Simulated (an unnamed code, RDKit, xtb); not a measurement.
# C4H6BrNO: ranking a sample of isomers, part 2 of 2

Which of a sample of isomers of C4H6BrNO is the most stable in the gas at 298.15 K, and what are its properties? The sample is small against all isomers, and the most stable one of this formula need not be in it.

xtb, the unnamed code and PySCF; isolated molecules. The steps go on from the part before.

## Step 6: Ranking at B3LYP-D3(BJ)/def2-SVP

```tsv
label	spin	r2SCAN-D4/def2-SVP (kcal/mol)	B3LYP-D3(BJ)/def2-SVP, relaxed (kcal/mol)	time
c319a	singlet	0.0	0.0	21 s
c658a	singlet	1.8	1.3	46 s
c684a	singlet	3.5	3.5	14 s
c665a	singlet	4.2	4.5	16 s
c284c	singlet	12.2	11.3	26 s
```

c319a: Bond lengths: C1–C2 1.497 Å, C2–C3 1.339 Å, C3–C4 1.483 Å, C4–Br5 1.987 Å, C1–N6 1.367 Å, C1–O7 1.219 Å, N6–H8 1.011 Å, N6–H9 1.013 Å, C2–H10 1.096 Å, C3–H11 1.095 Å, C4–H12 1.098 Å, C4–H13 1.096 Å. Some angles: C1–C2–C3 120.3°, C2–C1–N6 114.5°, C2–C1–O7 122.9°, N6–C1–O7 122.6°, C2–C3–C4 124.2°, C3–C4–Br5 110.6°, C1–C2–H10 119.0°, C3–C2–H10 120.7°, C2–C3–H11 117.7°, C4–C3–H11 118.1°.

c658a: Bond lengths: C1–C2 1.541 Å, C2–C3 1.500 Å, C3–C4 1.334 Å, C4–Br5 1.908 Å, C1–N6 1.362 Å, C1–O7 1.215 Å, N6–H8 1.013 Å, N6–H9 1.013 Å, C2–H10 1.101 Å, C2–H11 1.097 Å, C3–H12 1.096 Å, C4–H13 1.090 Å. Some angles: C1–C2–C3 112.2°, C2–C1–N6 114.2°, C2–C1–O7 122.4°, N6–C1–O7 123.4°, C2–C3–C4 127.7°, C3–C4–Br5 123.8°, C1–C2–H10 109.1°, C1–C2–H11 106.0°, C3–C2–H10 110.1°, C3–C2–H11 110.4°.

c684a: Bond lengths: C1–C2 1.336 Å, C3–C4 1.519 Å, C2–Br5 1.919 Å, C2–N6 1.398 Å, C3–N6 1.386 Å, C3–O7 1.213 Å, C1–H8 1.089 Å, C1–H9 1.089 Å, N6–H10 1.012 Å, C4–H11 1.102 Å, C4–H12 1.096 Å, C4–H13 1.102 Å. Some angles: C1–C2–Br5 120.8°, C1–C2–N6 128.3°, Br5–C2–N6 110.8°, C4–C3–N6 113.3°, C4–C3–O7 123.3°, N6–C3–O7 123.4°, C2–N6–C3 126.6°, C2–C1–H8 119.2°, C2–C1–H9 120.1°, C3–C4–H11 110.9°.

c665a: Bond lengths: C1–C2 1.334 Å, C2–C3 1.516 Å, C2–Br5 1.923 Å, C3–N6 1.356 Å, C4–N6 1.446 Å, C3–O7 1.221 Å, C1–H8 1.090 Å, C1–H9 1.093 Å, N6–H10 1.013 Å, C4–H11 1.103 Å, C4–H12 1.098 Å, C4–H13 1.103 Å. Some angles: C1–C2–C3 120.6°, C1–C2–Br5 120.0°, C3–C2–Br5 119.4°, C2–C3–N6 116.7°, C2–C3–O7 119.2°, N6–C3–O7 124.1°, C3–N6–C4 122.3°, C2–C1–H8 122.5°, C2–C1–H9 117.6°, C3–N6–H10 118.3°.

## Step 7: Are they minima? Harmonic frequencies

The lowest few in one piece go on as finalists. In this search the thermal terms come from GFN2-xTB at its own nearest minimum. The first, c319a:

File start.xyz:

```xyz
13
c319a
C      0.749660    -2.040419     0.433777
C      0.768030    -0.572127     0.141821
C     -0.371148     0.076420    -0.133247
C     -0.455653     1.528926    -0.419779
Br    -1.006054     1.837288    -2.303836
N      1.980368    -2.586345     0.668407
O     -0.277343    -2.696425     0.465380
H      2.835577    -2.053523     0.591978
H      2.036111    -3.582814     0.840493
H      1.725496    -0.039202     0.154477
H     -1.297842    -0.507215    -0.146718
H     -1.230810     2.027400     0.176303
H      0.502622     2.047565    -0.297434
```

On the command line:

```sh
$ xtb start.xyz --gfn 2 --ohess tight
```

The log of the run, shortened:

```text
* xtb version 6.7.1
[...]
          :  # basis functions                  40          :
[...]
          :  # electrons                        40          :
[...]
          :  Hamiltonian                  GFN2-xTB          :
[...]
          :  net charge                          0          :
          :  unpaired electrons                  0          :
[...]
   *** convergence criteria satisfied after 14 iterations ***
[...]
   *** GEOMETRY OPTIMIZATION CONVERGED AFTER 13 ITERATIONS ***
[...]
   *** convergence criteria satisfied after 3 iterations ***
[...]
         ::                     SUMMARY                     ::
         :::::::::::::::::::::::::::::::::::::::::::::::::::::
         :: total energy             -22.668667796446 Eh    ::
         :: gradient norm              0.000159421672 Eh/a0 ::
         :: HOMO-LUMO gap              3.312109836177 eV    ::
         ::.................................................::
         :: SCC energy               -22.926395575558 Eh    ::
         :: -> isotropic ES            0.045700960166 Eh    ::
         :: -> anisotropic ES          0.002578725556 Eh    ::
         :: -> anisotropic XC          0.005100987146 Eh    ::
         :: -> dispersion             -0.008503213609 Eh    ::
         :: repulsion energy           0.257727779112 Eh    ::
         :: add. restraining           0.000000000000 Eh    ::
         :: total charge              -0.000000000000 e     ::
         :::::::::::::::::::::::::::::::::::::::::::::::::::::
[...]
        20        2.0000           -0.4056109             -11.0372 (HOMO)
        21                         -0.2838931              -7.7251 (LUMO)
[...]
molecular dipole:
                 x           y           z       tot (Debye)
 q only:        1.346       0.346       0.660
   full:        1.775       0.296       1.241       5.555
molecular quadrupole (traceless):
[...]
          | TOTAL ENERGY              -22.668667796459 Eh   |
          | TOTAL ENTHALPY            -22.565059170621 Eh   |
          | TOTAL FREE ENERGY         -22.609018719090 Eh   |
          | GRADIENT NORM               0.000159276195 Eh/α |
[...]
```

## Step 8: Thermal terms of the finalists

As xtb prints them, at 298.15 K, with its own treatment of low modes:

```tsv
label	SMILES	spin	lowest mode (cm⁻¹)	zero-point (kcal/mol)	G − E (kcal/mol)
c319a	NC(=O)/C=C/CBr	singlet	34	59.2	37.4
c658a	NC(=O)C/C=C\Br	singlet	35	59.5	38.3
c684a	C=C(Br)NC(C)=O	singlet	39	59.0	37.5
c665a	C=C(Br)C(=O)NC	singlet	38	59.1	37.7
c284c	O=CNC/C=C/Br	singlet	30	59.2	37.6
```

## Step 9: The final energy

Each finalist gets a single point at CCSD(T)/def2-SVP + MP2/def2-TZVPP - MP2/def2-SVP.

c319a, CCSD(T)/def2-SVP:

File input.yaml:

```yaml
crystal:
  periodic: [false, false, false]
  atoms:
    - {symbol: C, position_ang: [0.749660, -2.040419, 0.433777]}
    - {symbol: C, position_ang: [0.768030, -0.572127, 0.141821]}
    - {symbol: C, position_ang: [-0.371148, 0.076420, -0.133247]}
    - {symbol: C, position_ang: [-0.455653, 1.528926, -0.419779]}
    - {symbol: Br, position_ang: [-1.006054, 1.837288, -2.303836]}
    - {symbol: N, position_ang: [1.980368, -2.586345, 0.668407]}
    - {symbol: O, position_ang: [-0.277343, -2.696425, 0.465380]}
    - {symbol: H, position_ang: [2.835577, -2.053523, 0.591978]}
    - {symbol: H, position_ang: [2.036111, -3.582814, 0.840493]}
    - {symbol: H, position_ang: [1.725496, -0.039202, 0.154477]}
    - {symbol: H, position_ang: [-1.297842, -0.507215, -0.146718]}
    - {symbol: H, position_ang: [-1.230810, 2.027400, 0.176303]}
    - {symbol: H, position_ang: [0.502622, 2.047565, -0.297434]}
basis:
  gaussian:
    orbitals: def2-SVP
correlation:
  method: ccsd_t
  frozen_orbitals: {H: 0, O: 1, Br: 9, C: 1, "N": 1}
```

On the command line:

```sh
$ dft run input.yaml --threads 4 --pin off --max-ram 7830MiB --events-out events.jsonl --progress --plain --runs-dir runs
```

The log of the run, shortened:

```text
Warning: RAYON_NUM_THREADS=4 ignored (pool sized by the plan → 4); use --threads N
Functional definition: HF
  name "HF"
[...]
1470 factors; integrals over basis functions are off by at most 1.3e-3 eV
[...]
mean field -77720.22808078 eV, -2856.1657013058 hartree, gradient 9.5e-6 eV, S^2 0.000000; 0 other end points of the search recorded, 0 dependent functions left out; unrestricted orbitals would lower it
15 core orbitals not correlated: weight in the atoms' cores, before any rotation towards them, 1.000 or more for the frozen orbitals, at most 0.000 for the correlated occupied ones
reference -77720.22808078 eV, -2856.1657013058 hartree; 25, 25 occupied and 106, 106 virtual orbitals, 1470 factors
second order -30.09623257 eV of doubles, -0.00000000 eV of singles
cycle   1  -30.30005877 eV  change   -2.0e-1 eV  update   1.3e-1
[...]
cycle   9  -31.26711936 eV  change   -3.8e-5 eV  update   6.1e-5
perturbative correction -1.04527439 eV, -0.0384131254 hartree
Total energy: -77752.54047453 eV, -2857.3531598742 hartree
```

Run time: 39 s. Hardware: 4 threads of Arm Neoverse V2, shared host; peak memory 1.3 GiB.

## Step 10: c319a at MP2/def2-TZVPP

input.yaml: that of step 9 with these lines changed.

```diff
@@ -18,5 +18,5 @@
   gaussian:
-    orbitals: def2-SVP
+    orbitals: def2-TZVPP
 correlation:
-  method: ccsd_t
+  method: mp2
   frozen_orbitals: {H: 0, O: 1, Br: 9, C: 1, "N": 1}
```

On the command line:

```sh
$ dft run input.yaml --threads 4 --pin off --max-ram 7830MiB --events-out events.jsonl --progress --plain --runs-dir runs
```

The log of the run:

```text
Warning: RAYON_NUM_THREADS=4 ignored (pool sized by the plan → 4); use --threads N
Functional definition: HF
  name "HF"
  exchange = exact_x
  correlation = 0
1965 factors; integrals over basis functions are off by at most 1.1e-3 eV
mean field evaluation 1: about -77732.3922 eV, gradient 4.6e1 eV
mean field evaluation 2: about -77732.7530 eV, gradient 4.7e1 eV
mean field evaluation 4: about -77737.6375 eV, gradient 6.4e0 eV
mean field evaluation 8: about -77737.7591 eV, gradient 5.1e-1 eV
mean field evaluation 16: about -77737.7609 eV, gradient 3.0e-6 eV
mean field -77737.76090613 eV, -2856.8100207535 hartree, gradient 3.0e-6 eV, S^2 0.000000; 0 other end points of the search recorded, 0 dependent functions left out; unrestricted orbitals would lower it
15 core orbitals not correlated: weight in the atoms' cores, before any rotation towards them, 1.000 or more for the frozen orbitals, at most 0.000 for the correlated occupied ones
reference -77737.76090613 eV, -2856.8100207535 hartree; 25, 25 occupied and 278, 278 virtual orbitals, 1965 factors
second order -36.88808623 eV of doubles, -0.00000000 eV of singles
Total energy: -77774.64899237 eV, -2858.1656329190 hartree
```

It took 9.3 s on 4 threads of Arm Neoverse V2, shared host; peak memory 1.1 GiB.

## Step 11: c658a at CCSD(T)/def2-SVP

File input.yaml:

```yaml
crystal:
  periodic: [false, false, false]
  atoms:
    - {symbol: C, position_ang: [-2.775648, 1.594713, -1.203983]}
    - {symbol: C, position_ang: [-1.394837, 2.247650, -0.999043]}
    - {symbol: C, position_ang: [-0.774739, 1.863569, 0.311834]}
    - {symbol: C, position_ang: [0.134148, 0.913319, 0.536746]}
    - {symbol: Br, position_ang: [0.862097, -0.203441, -0.828804]}
    - {symbol: "N", position_ang: [-2.732295, 0.246400, -1.392056]}
    - {symbol: O, position_ang: [-3.806738, 2.236690, -1.195908]}
    - {symbol: H, position_ang: [-3.608211, -0.251947, -1.494282]}
    - {symbol: H, position_ang: [-1.863748, -0.274559, -1.366529]}
    - {symbol: H, position_ang: [-0.732927, 1.957881, -1.830202]}
    - {symbol: H, position_ang: [-1.564311, 3.331202, -1.038536]}
    - {symbol: H, position_ang: [-1.126850, 2.402272, 1.199412]}
    - {symbol: H, position_ang: [0.534393, 0.676082, 1.522732]}
basis:
  gaussian: {orbitals: def2-SVP}
correlation: {method: ccsd_t, frozen_orbitals: {H: 0, O: 1, Br: 9, C: 1, "N": 1}}
```

On the command line:

```sh
$ dft run input.yaml --threads 4 --pin off --max-ram 7830MiB --events-out events.jsonl --progress --plain --runs-dir runs
```

The log of the run, shortened:

```text
Warning: RAYON_NUM_THREADS=4 ignored (pool sized by the plan → 4); use --threads N
Functional definition: HF
  name "HF"
[...]
1470 factors; integrals over basis functions are off by at most 1.4e-3 eV
[...]
mean field -77720.03932651 eV, -2856.1587647144 hartree, gradient 8.1e-6 eV, S^2 0.000000; 0 other end points of the search recorded, 0 dependent functions left out; unrestricted orbitals would lower it
15 core orbitals not correlated: weight in the atoms' cores, before any rotation towards them, 1.000 or more for the frozen orbitals, at most 0.000 for the correlated occupied ones
reference -77720.03932651 eV, -2856.1587647144 hartree; 25, 25 occupied and 106, 106 virtual orbitals, 1470 factors
second order -30.25578245 eV of doubles, -0.00000000 eV of singles
cycle   1  -30.43365582 eV  change   -1.8e-1 eV  update   1.3e-1
[...]
cycle   9  -31.40012561 eV  change    2.1e-5 eV  update   4.6e-5
perturbative correction -1.05414793 eV, -0.0387392219 hartree
Total energy: -77752.49360005 eV, -2857.3514372688 hartree
```

Wall time 39 s (4 threads of Arm Neoverse V2, shared host); peak memory 1.3 GiB.

For c319a, c658a, c665a the log finds that unrestricted Hartree-Fock orbitals lie lower, a sign to watch the closed-shell reference there.

## Step 12: The ranking

Energies in kcal/mol from c319a; G adds the thermal terms to the CCSD(T)/def2-SVP + MP2/def2-TZVPP - MP2/def2-SVP energy. The columns left of the relaxed level are at the tight-binding geometries.

```tsv
label	SMILES	spin	GFN2-xTB	HF/STO-3G	r2SCAN-D4/def2-SVP	B3LYP-D3(BJ)/def2-SVP	HF/def2-SVP	MP2/def2-SVP	CCSD(T)/def2-SVP + MP2/def2-TZVPP - MP2/def2-SVP	G	share at equilibrium	T1
c319a	NC(=O)/C=C/CBr	singlet	0.0	0.0	0.0	0.0	0.0	0.0	0.0	0.0	95.4 %	0.013
c658a	NC(=O)C/C=C\Br	singlet	-2.3	0.0	1.8	1.3	4.4	0.7	1.0	1.8	4.6 %	0.012
c684a	C=C(Br)NC(C)=O	singlet	-8.1	-5.5	3.5	3.5	7.5	3.7	5.2	5.3	< 0.1 %	0.012
c665a	C=C(Br)C(=O)NC	singlet	-2.5	-0.4	4.2	4.5	8.4	4.9	6.1	6.3	< 0.1 %	0.014
c284c	O=CNC/C=C/Br	singlet	3.7	4.7	12.2	11.3	12.9	11.1	12.1	12.2	< 0.1 %	0.013
```

Lowest found: c319a, `NC(=O)/C=C/CBr`, a singlet. Bond lengths: C1–C2 1.497 Å, C2–C3 1.339 Å, C3–C4 1.483 Å, C4–Br5 1.987 Å, C1–N6 1.367 Å, C1–O7 1.219 Å, N6–H8 1.011 Å, N6–H9 1.013 Å, C2–H10 1.096 Å, C3–H11 1.095 Å, C4–H12 1.098 Å, C4–H13 1.096 Å. Some angles: C1–C2–C3 120.3°, C2–C1–N6 114.5°, C2–C1–O7 122.9°, N6–C1–O7 122.6°, C2–C3–C4 124.2°, C3–C4–Br5 110.6°, C1–C2–H10 119.0°, C3–C2–H10 120.7°, C2–C3–H11 117.7°, C4–C3–H11 118.1°.

```xyz
13

C     0.7497   -2.0404    0.4338
C     0.7680   -0.5721    0.1418
C    -0.3711    0.0764   -0.1332
C    -0.4557    1.5289   -0.4198
Br   -1.0061    1.8373   -2.3038
N     1.9804   -2.5863    0.6684
O    -0.2773   -2.6964    0.4654
H     2.8356   -2.0535    0.5920
H     2.0361   -3.5828    0.8405
H     1.7255   -0.0392    0.1545
H    -1.2978   -0.5072   -0.1467
H    -1.2308    2.0274    0.1763
H     0.5026    2.0476   -0.2974
```

## Step 13: Summary of results

This closing draws on all 2 parts.

| quantity | value |
| --- | --- |
| lowest structure found | NC(=O)/C=C/CBr, singlet |
| next finalist | NC(=O)C/C=C\Br, singlet, 1.8 kcal/mol higher in G |
| share at equilibrium, among the finalists | 95.4 % |
| funnel | 16 starts, 16 minima at GFN2-xTB, 13 screening runs, 5 relaxed, 5 ranked |

What this shows: `NC(=O)/C=C/CBr` comes out lowest. The margin, 1.8 kcal/mol, is modest. r2SCAN-D4/def2-SVP, B3LYP-D3(BJ)/def2-SVP, HF/def2-SVP and MP2/def2-SVP already put its bonding pattern lowest among the structures in one piece; GFN2-xTB favours the singlet C=C(Br)NC(C)=O; HF/STO-3G favours the singlet N#CCOCCBr (c716b, not a finalist). 5 minima inside the window were never screened. Lowest found is not proven lowest: the search is finite, and each finalist counts with one conformer. Patterns outside the rules of the enumeration were met only by chance.
